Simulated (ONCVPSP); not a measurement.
# An ONCV potential for strontium, from input to tests

Aim: build the potential from the settings below, then test how well it stands in for the atom: other configurations, scattering, ghost states and the plane-wave cutoff that it needs.

The numbers are computed with ONCVPSP 4.0.1.1 (patched build) (PBE, scalar-relativistic, spin-unpolarised reference atom).

### Step 1. The design

The settings as typed:

- element: strontium (Sr, Z = 38)
- type: optimised norm-conserving Vanderbilt (ONCV)
- frozen core: [Ar] 3d10
- valence charge: 10
- reference configuration: 4s2 4p6 5s2
- partial waves: 4s+5s: rc 1.95 bohr, ncon 3, nbas 6, qcut 7.1 1/bohr, 3 projectors, debl 0.7 Ha; 4p: rc 1.75 bohr, ncon 5, nbas 9, qcut 4.7 1/bohr, 2 projectors, debl 1.8 Ha; d scattering state at 0.29 Ha: rc 2.10 bohr, ncon 5, nbas 9, qcut 4.9 1/bohr, 2 projectors, debl 1.2 Ha
- local potential: polynomial inside 1.65 bohr (lpopt 5, dvloc0 -1 Ha)
- core correction: not asked for

The outer shells as boxes (Hund's rule for the drawing; the calculation is spin-unpolarised):

```
[Ar] core
3d [↑↓][↑↓][↑↓][↑↓][↑↓]
4s [↑↓]
4p [↑↓][↑↓][↑↓]
5s [↑↓]
```

### Step 2. The generation run

File Sr.dat:

```
# ATOM AND REFERENCE CONFIGURATION
# atsym  z   nc   nv     iexc    psfile
  Sr 38.00    6    3        4      upf
#
#   n    l    f
    1    0    2.00
    2    0    2.00
    2    1    6.00
    3    0    2.00
    3    1    6.00
    3    2   10.00
    4    0    2.00
    4    1    6.00
    5    0    2.00
#
# PSEUDOPOTENTIAL AND OPTIMIZATION
# lmax
    2
#
#   l,   rc,      ep,       ncon, nbas, qcut
    0    1.95    0.00    3    6    7.10
    1    1.75    0.00    5    9    4.70
    2    2.10    0.29    5    9    4.90
#
# LOCAL POTENTIAL
# lloc, lpopt,  rc(5),   dvloc0
    4    5    1.65   -1.00
#
# VANDERBILT-KLEINMAN-BYLANDER PROJECTORs
# l, nproj, debl
    0    3    0.70
    1    2    1.80
    2    2    1.20
#
# MODEL CORE CHARGE
# icmod, fcfact, rcfact
    0    0.00    0.00
#
# LOG DERIVATIVE ANALYSIS
# epsh1, epsh2, depsh
   -3.00    5.00    0.02
#
# OUTPUT GRID
# rlmax, drl
    6.00    0.01
#
# TEST CONFIGURATIONS
# ncnf
    4
# nvcnf
#   n    l    f
    3
    4    0    2.00
    4    1    6.00
    5    0    1.00
#
    3
    4    0    2.00
    4    1    6.00
    5    0    0.00
#
    3
    4    0    2.00
    4    1    6.00
    5    0    1.50
#
    3
    4    0    1.00
    4    1    6.00
    5    0    2.00
#
```

Run with:

```bash
$ oncvpsp.x < Sr.dat > Sr.out
```

What the program wrote to Sr.out (without the consistency checks and plot data):

```text
ONCVPSP  (Optimized Norm-Conservinng Vanderbilt PSeudopotential)
scalar-relativistic version 4.0.1.1, modified

#   n    l    f        energy (Ha)
    1    0    2.00    -5.8568928E+02
    2    0    2.00    -7.9306058E+01
    2    1    6.00    -7.0466507E+01
    3    0    2.00    -1.2266173E+01
    3    1    6.00    -9.4134686E+00
    3    2   10.00    -4.7044724E+00
    4    0    2.00    -1.5030625E+00
    4    1    6.00    -8.3869822E-01
    5    0    2.00    -1.2958662E-01

Reference configufation results
  iterations    20
  all-electron total energy (Ha)   -3.17949285D+03

Begin loop to  construct optimized pseudo wave functions
and semi-local pseudopoentials for all angular momenta

   Wellstate for l =  0  n =  6
     eigenvalue =   0.5704
     asymptotic potential =   1.0704
     half-point radius =  5.6744

Calculating optimized projector #   1

 for l=   0

    Fraction of norm inside rc  0.890619
    Optimizing pswf for qcut=   7.10 a_B^-1,  ecut=  25.23 Ha
    Residual kinetic energy error=  1.91D-07 Ha

    Energy error per electron        Cutoff
         Ha          eV             Ha
         0.01000     0.27211       11.84
         0.00100     0.02721       15.75
         0.00010     0.00272       18.99
         0.00001     0.00027       21.51

Calculating optimized projector #   2

 for l=   0

    Fraction of norm inside rc  0.039196
    Optimizing pswf for qcut=   7.10 a_B^-1,  ecut=  25.23 Ha
    Residual kinetic energy error=  2.53D-08 Ha

    Energy error per electron        Cutoff
         Ha          eV             Ha
         0.01000     0.27211        7.60
         0.00100     0.02721       12.89
         0.00010     0.00272       16.74
         0.00001     0.00027       19.74

Calculating optimized projector #   3

 for l=   0

    Fraction of norm inside rc  0.068334
    Optimizing pswf for qcut=   7.10 a_B^-1,  ecut=  25.23 Ha
    Residual kinetic energy error=  9.10D-08 Ha

    Energy error per electron        Cutoff
         Ha          eV             Ha
         0.01000     0.27211        9.97
         0.00100     0.02721       14.65
         0.00010     0.00272       18.34
         0.00001     0.00027       21.12

   Wellstate for l =  1  n =  6
     eigenvalue =   0.9613
     asymptotic potential =   1.4613
     half-point radius =  5.0309

Calculating optimized projector #   1

 for l=   1

    Fraction of norm inside rc  0.677071
    Optimizing pswf for qcut=   4.69 a_B^-1,  ecut=  11.02 Ha
    Residual kinetic energy error=  2.20D-03 Ha

    Energy error per electron        Cutoff
         Ha          eV             Ha
         0.01000     0.27211        5.57
         0.00100     0.02721       23.33
         0.00010     0.00272       76.62
         0.00001     0.00027       88.05

Calculating optimized projector #   2

 for l=   1

    Fraction of norm inside rc  0.072031
    Optimizing pswf for qcut=   4.69 a_B^-1,  ecut=  11.02 Ha
    Residual kinetic energy error=  1.12D-03 Ha

    Energy error per electron        Cutoff
         Ha          eV             Ha
         0.01000     0.27211        5.43
         0.00100     0.02721       11.31
         0.00010     0.00272       28.73
         0.00001     0.00027       70.04

WARNING wellstate: moderately localized bound state found for n= 4 l=  2
WARNING scattering state with energy  0.05000000
WARNING will be used for the first projector

   Wellstate for l =  2  n =  4
     eigenvalue =   0.0500
     asymptotic potential =   0.5500
     half-point radius =  3.4155

   Wellstate for l =  2  n =  5
     eigenvalue =   1.2500
     asymptotic potential =   1.7500
     half-point radius =  3.3309

Calculating optimized projector #   1

 for l=   2

    Fraction of norm inside rc  0.511532
    Optimizing pswf for qcut=   4.90 a_B^-1,  ecut=  12.00 Ha
    Residual kinetic energy error=  3.90D-04 Ha

    Energy error per electron        Cutoff
         Ha          eV             Ha
         0.01000     0.27211        7.95
         0.00100     0.02721       10.86
         0.00010     0.00272       20.33
         0.00001     0.00027       59.45

Calculating optimized projector #   2

 for l=   2

    Fraction of norm inside rc  0.270741
    Optimizing pswf for qcut=   4.90 a_B^-1,  ecut=  12.00 Ha
    Residual kinetic energy error=  2.28D-03 Ha

    Energy error per electron        Cutoff
         Ha          eV             Ha
         0.01000     0.27211        9.82
         0.00100     0.02721       13.10
         0.00010     0.00272       22.44
         0.00001     0.00027       57.82

Construct Vanderbilt / Kleinmman-Bylander projectors

B matrix Hermiticity error, ll=   0
   1   2    7.6000E-05
   1   3   -1.5060E-04
   2   3    1.5865E-05

  Orthonormal projector coefficients  1.0666E+01  1.8833E+00  2.5720E-01

B matrix Hermiticity error, ll=   1
   1   2   -1.3248E-04

  Orthonormal projector coefficients  4.9254E+00  1.5907E+00

B matrix Hermiticity error, ll=   2
   1   2    9.8659E-05

  Orthonormal projector coefficients  2.1217E+00  9.0723E-01

Pseudoatom total energy  -30.753563

Diagnostic tests using Vanderbilt-Kleinman-Bylander pseudopotentials
  1 or more projectors used as specified by nproj input data

   l    rcore       rmatch      e in        delta e   norm test  slope test

   0   1.9577896   2.0172324  -1.5030625  -0.0000023   1.0000937   1.0000936
   0   1.9577896   2.0172324  -0.1295866   0.0000018   1.0000346   1.0000252
   0   1.9577896   2.0172324   0.5704134   0.0000265   1.0001994   1.0001994

   1   1.7579332   1.8113079  -0.8386982  -0.0000051   1.0000717   1.0000864
   1   1.7579332   1.8113079   0.9613018   0.0000057   1.0002442   1.0002442

   2   2.1034965   2.1673632   0.0500000   0.0000028   1.0000709   1.0000709
   2   2.1034965   2.1673632   1.2500000   0.0000034   1.0001573   1.0001573

 Testing for bound ghosts
   n   l    E NL Schr. Eq   E Basis Diag.   E Cutoff

   1   0       -1.503065       -1.503060     49.45
   2   0       -0.129585       -0.057787     49.45

   2   1       -0.838703       -0.838370    127.81

   3   2       -0.047090       -0.025116     99.98

 Testing for highly-localized positive-energy ghosts
       l    <radius>/rc     E Basis Diag.   E Cutoff

       0        0.615197       11.376611     49.45  WARNING - GHOST(+)

Test configuration 0

   n   l     f        eae           eps        diff
   1   0  2.0000 -585.68928267
   2   0  2.0000  -79.30605834
   2   1  6.0000  -70.46650741
   3   0  2.0000  -12.26617313
   3   1  6.0000   -9.41346860
   3   2 10.0000   -4.70447241
   4   0  2.0000   -1.50306254   -1.50306481   -2.27D-06
   4   1  6.0000   -0.83869822   -0.83870331   -5.09D-06
   5   0  2.0000   -0.12958662   -0.12958485    1.77D-06

    Total energies and differences
      AE_ref= -3.17949285D+03  AE_tst= -3.17949285D+03  dif=  0.00D+00
      PS_ref= -3.07535630D+01  PS_tst= -3.07535630D+01  dif= -2.84D-14
      PSP excitation error=  2.84D-14

Test configuration 1

   n   l     f        eae           eps        diff
   1   0  2.0000 -585.92572356
   2   0  2.0000  -79.54203432
   2   1  6.0000  -70.70250960
   3   0  2.0000  -12.50169746
   3   1  6.0000   -9.64896397
   3   2 10.0000   -4.93992021
   4   0  2.0000   -1.73573789   -1.73575354   -1.56D-05
   4   1  6.0000   -1.06992142   -1.06991326    8.16D-06
   5   0  1.0000   -0.30679261   -0.30679013    2.48D-06

    Total energies and differences
      AE_ref= -3.17949285D+03  AE_tst= -3.17927657D+03  dif=  2.16D-01
      PS_ref= -3.07535630D+01  PS_tst= -3.05372676D+01  dif=  2.16D-01
      PSP excitation error= -1.42D-05

Test configuration 2

   n   l     f        eae           eps        diff
   1   0  2.0000 -586.20863026
   2   0  2.0000  -79.82407011
   2   1  6.0000  -70.98458850
   3   0  2.0000  -12.78288192
   3   1  6.0000   -9.93009147
   3   2 10.0000   -5.22095918
   4   0  2.0000   -2.01109303   -2.01112254   -2.95D-05
   4   1  6.0000   -1.34197043   -1.34192452    4.59D-05

    Total energies and differences
      AE_ref= -3.17949285D+03  AE_tst= -3.17887211D+03  dif=  6.21D-01
      PS_ref= -3.07535630D+01  PS_tst= -3.01327764D+01  dif=  6.21D-01
      PSP excitation error= -4.04D-05

Test configuration 3

   n   l     f        eae           eps        diff
   1   0  2.0000 -585.80116947
   2   0  2.0000  -79.41776390
   2   1  6.0000  -70.57822329
   3   0  2.0000  -12.37770295
   3   1  6.0000   -9.52498716
   3   2 10.0000   -4.81597225
   4   0  2.0000   -1.61349421   -1.61350218   -7.98D-06
   4   1  6.0000   -0.94857998   -0.94858036   -3.70D-07
   5   0  1.5000   -0.21536477   -0.21536267    2.10D-06

    Total energies and differences
      AE_ref= -3.17949285D+03  AE_tst= -3.17940689D+03  dif=  8.60D-02
      PS_ref= -3.07535630D+01  PS_tst= -3.06675954D+01  dif=  8.60D-02
      PSP excitation error= -5.53D-06

Test configuration 4

   n   l     f        eae           eps        diff
   1   0  2.0000 -586.25382060
   2   0  2.0000  -79.86190045
   2   1  6.0000  -71.02288451
   3   0  2.0000  -12.81400134
   3   1  6.0000   -9.96079449
   3   2 10.0000   -5.25066249
   4   0  1.0000   -1.96363633   -1.96494737   -1.31D-03
   4   1  6.0000   -1.27395193   -1.27472107   -7.69D-04
   5   0  2.0000   -0.36957857   -0.36959494   -1.64D-05

    Total energies and differences
      AE_ref= -3.17949285D+03  AE_tst= -3.17776483D+03  dif=  1.73D+00
      PS_ref= -3.07535630D+01  PS_tst= -2.90246137D+01  dif=  1.73D+00
      PSP excitation error= -9.31D-04
```

Run time: 4.6 s. Hardware: 1 thread of Neoverse-V1, shared host.

The projector energies used in the d channel were 0.050, 1.250 Ha; the program set a typed value aside.

All-electron and pseudo partial waves u(r) = r·R(r), from the program's wave files:

| r (bohr) | 4p AE | 4p PS | 4s AE | 4s PS |
| --- | --- | --- | --- | --- |
| 0.105 | 0.2615 | 0.0143 | 0.3132 | 0.0383 |
| 0.210 | -0.1215 | 0.0543 | -0.0394 | 0.0882 |
| 0.315 | -0.4113 | 0.1151 | -0.4573 | 0.1584 |
| 0.420 | -0.4059 | 0.1939 | -0.4714 | 0.2525 |
| 0.525 | -0.2147 | 0.2892 | -0.2185 | 0.3682 |
| 0.630 | 0.0430 | 0.3953 | 0.1191 | 0.4976 |
| 0.735 | 0.2956 | 0.5022 | 0.4336 | 0.6292 |
| 0.840 | 0.5090 | 0.6010 | 0.6798 | 0.7502 |
| 0.945 | 0.6725 | 0.6889 | 0.8479 | 0.8492 |
| 1.050 | 0.7865 | 0.7663 | 0.9451 | 0.9178 |
| 1.155 | 0.8564 | 0.8301 | 0.9841 | 0.9525 |
| 1.260 | 0.8893 | 0.8723 | 0.9787 | 0.9540 |
| 1.365 | 0.8931 | 0.8864 | 0.9418 | 0.9265 |
| 1.470 | 0.8749 | 0.8735 | 0.8843 | 0.8767 |
| 1.575 | 0.8411 | 0.8409 | 0.8148 | 0.8119 |
| 1.680 | 0.7966 | 0.7966 | 0.7397 | 0.7390 |
| 1.785 | 0.7457 | 0.7457 | 0.6636 | 0.6634 |
| 1.890 | 0.6915 | 0.6914 | 0.5895 | 0.5895 |
| 1.995 | 0.6362 | 0.6362 | 0.5197 | 0.5196 |
| 2.100 | 0.5817 | 0.5817 | 0.4551 | 0.4551 |
| 2.205 | 0.5291 | 0.5290 | 0.3964 | 0.3964 |
| 2.310 | 0.4791 | 0.4790 | 0.3437 | 0.3437 |
| 2.415 | 0.4322 | 0.4322 | 0.2968 | 0.2968 |
| 2.520 | 0.3887 | 0.3887 | 0.2555 | 0.2555 |
| 2.625 | 0.3487 | 0.3487 | 0.2193 | 0.2193 |
| 2.730 | 0.3121 | 0.3121 | 0.1878 | 0.1878 |

### Step 3. The configuration tests of the same run

The tests as a table, with energies relative to 4s2 4p6 5s2.

```tsv
valence configuration	charge	ΔE all-electron (eV)	error AE − PS (meV)
4s2 4p6 5s1	+1	5.885	-0.4
4s2 4p6 5s0	+2	16.891	-1.1
4s2 4p6 5s1.5	+0.5	2.339	-0.2
4s1 4p6 5s2	+1	47.022	-25
```

### Step 4. Does it scatter like the atom?

Taken from the files of the generation run. The phase is arctan(r·R′/R) of the radial function R, unwrapped, with energies in Ha. A pole is an energy at which the radial function vanishes at the test radius. The pseudo phase is shifted by a multiple of π to meet the all-electron one at the reference energy. Levels narrower than the energy grid can be missing from the poles. The last column is the largest difference on the grid between −0.5 and +0.5 Ha.

```tsv
channel	radius (bohr)	reference (Ha)	poles AE	poles PS	window around the reference with phases within 0.05 rad (Ha)	largest difference near zero (rad)
s	1.98	-0.13	-1.00	-1.00	the whole range	0.000
p	1.78	-0.84	0.44	0.44	the whole range	0.000
d	2.13	0.05	1.12	1.12	the whole range	0.000
```

Phases (rad) along the scan:

| E (Ha) | d AE | d PS | s AE | s PS |
| --- | --- | --- | --- | --- |
| -2.98 | 1.320 | 1.320 | 1.144 | 1.144 |
| -2.54 | 1.291 | 1.290 | 0.963 | 0.963 |
| -2.10 | 1.248 | 1.248 | 0.300 | 0.300 |
| -1.66 | 1.183 | 1.183 | -1.081 | -1.081 |
| -1.22 | 1.067 | 1.067 | -1.483 | -1.483 |
| -0.78 | 0.799 | 0.799 | -1.636 | -1.636 |
| -0.34 | -0.024 | -0.025 | -1.740 | -1.740 |
| 0.10 | -1.029 | -1.029 | -1.846 | -1.846 |
| 0.54 | -1.379 | -1.379 | -1.996 | -1.996 |
| 0.98 | -1.535 | -1.535 | -2.288 | -2.288 |
| 1.42 | -1.640 | -1.640 | -2.992 | -2.992 |
| 1.86 | -1.745 | -1.745 | -3.864 | -3.864 |
| 2.30 | -1.901 | -1.902 | -4.255 | -4.255 |
| 2.74 | -2.281 | -2.286 | -4.426 | -4.426 |
| 3.18 | -3.471 | -3.493 | -4.520 | -4.520 |
| 3.62 | -4.224 | -4.234 | -4.580 | -4.580 |
| 4.06 | -4.446 | -4.452 | -4.623 | -4.623 |
| 4.50 | -4.547 | -4.552 | -4.657 | -4.657 |
| 4.94 | -4.607 | -4.612 | -4.685 | -4.685 |

### Step 5. Convergence and ghost test

Read off the output, the cutoffs (Ha) at which the residual kinetic energy of the hardest occupied pseudo-wave falls to 1 and 0.1 mHa per electron: 23 Ha and 77 Ha.

The program's own ghost test: no bound ghost flagged; GHOST(+) flagged for s at 309.6 eV.

Cutoff (Ha) at which the first wave of each channel reaches a given error (Ha per electron):

| error | s | p | d |
| --- | --- | --- | --- |
| 1.0e-02 | 11.8 | 5.6 | 8.0 |
| 3.2e-03 | 13.9 | 7.6 | 9.4 |
| 1.0e-03 | 15.7 | 23.3 | 10.9 |
| 3.2e-04 | 17.5 | 65.1 | 12.3 |
| 1.0e-04 | 19.0 | 76.6 | 20.3 |
| 3.2e-05 | 20.3 | 83.2 | 49.4 |
| 1.0e-05 | 21.5 | 88.1 | 59.5 |

### Step 6. Summary of results

| quantity | value |
| --- | --- |
| cutoffs for 1 and 0.1 mHa per electron, occupied waves | 23 Ha and 77 Ha |
| bound ghosts | none found |
| GHOST(+) flags | s at 310 eV |
| largest test error (AE − PS) | -25 meV, for 4s1 4p6 5s2 |
| largest phase difference near zero energy, channels read | 0.000 rad |
| projector energies reset by the program | d: 0.050, 1.250 Ha |

By total energies transferability is fair: the largest error is 25 meV on 47.0 eV, for 4s1 4p6 5s2. That test lies far up in energy; among those under 40 eV, nearer to bonding, the largest error is 1.1 meV. The potential is of middling hardness: the looser tolerance needs 23 Ha. The tighter tolerance needs 77 Ha, and converged work needs a cutoff nearer that. At the looser tolerance the 4p wave is the slowest; 4s needs 16 Ha. No bound ghost shows below the valence levels. Near zero energy the phases of the channels with partial waves agree within 0.001 rad. The program also flags highly localised states, GHOST(+) (s). All of this concerns the isolated atom, not yet a solid.
